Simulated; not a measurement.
Ta3AsAu2O13: the effect of Hubbard term

Ta3AsAu2O13:

```
CELL_PARAMETERS angstrom
6.43030 -1.94333 -0.00483
6.43030 1.94333 -0.00483
-2.54785 0.00000 10.68617
ATOMIC_POSITIONS crystal
Ta 0.42174 0.42174 0.35289
Ta 0.60514 0.60514 0.67616
Ta 0.33575 0.33575 0.98865
As 0.62199 0.62199 0.00347
Au 0.71608 0.71608 0.34780
Au 0.30523 0.30523 0.63263
O 0.69967 0.69967 0.15479
O 0.56266 0.56266 0.34673
O 0.27377 0.27377 0.44492
O 0.32994 0.32994 0.81777
O 0.48263 0.48263 0.55126
O 0.75351 0.75351 0.62745
O 0.36278 0.36278 0.18289
O 0.87969 0.87969 0.36594
O 0.57427 0.57427 0.83568
O 0.11671 0.11671 0.67068
O 0.49325 0.49325 0.03078
O 0.16601 0.16601 0.98717
O 0.79918 0.79918 0.98234
```

The cell was built by a generator and needn't be a form met in nature.

Alike in all runs:

- Program: an electronic-structure code
- Task: projected density of states
- Functional: PBE
- Potentials or basis: built-in PAW
- Cutoff: 420 eV (not typed: the program's choice for these potentials)
- k mesh: 7 × 7 × 3
- Occupations: fermi-dirac, width 0.05 eV
- Spin: no spin polarisation
- Hubbard projectors: ortho-atomic (the default)
- Double counting: fll (the default)

```csv
Hubbard term,gap on the mesh (eV),pressure (GPa),largest force (eV/Å)
"Au d U = 2 eV, Ta d U = 2 eV",?,?,?
"Au d U = 4 eV, Ta d U = 4 eV",0.20,1.4,0.51
"Au d U = 6 eV, Ta d U = 6 eV",0.20,2.3,0.69
"Au d U = 8 eV, Ta d U = 8 eV",0.18,3.2,0.88
```

Problem. What does the run with Hubbard term Au d U = 2 eV, Ta d U = 2 eV give?

Solution. gap on the mesh 0.09 eV; pressure 0.7 GPa; largest force 0.28 eV/Å.

Worked out: A straight line through the other rows of the gap on the mesh, of slope -0.005 eV per eV, extrapolates to 0.21 eV, against the run's 0.09. A straight line through the other rows of the pressure, of slope 0.45 GPa per eV, extrapolates to 0.5 GPa, against the run's 0.7. A straight line through the other rows of the largest force, of slope 0.0925 eV/Å per eV, extrapolates to 0.32 eV/Å, against the run's 0.28.

Caveats: odd divisions of the mesh miss points on the zone boundary, where band edges often lie, so the gap on the mesh can be too wide; spin-orbit coupling is left out, which moves the levels of the heavy elements; the density of states is complete only up to the lowest level of the last band computed.

A k mesh can miss the band edges.

Time and hardware: 4 timed runs behind this (inputs of 19 atoms) took 3.2 to 3.3 min of wall time each, on 8 threads of Arm Neoverse V2. Launch command: `dft run input.yaml --threads 8 --pin off --max-ram 20480MiB --backend cpu --events-out ev --progress --plain --runs-dir out`. The hosts were shared with other jobs. The program was a development build.
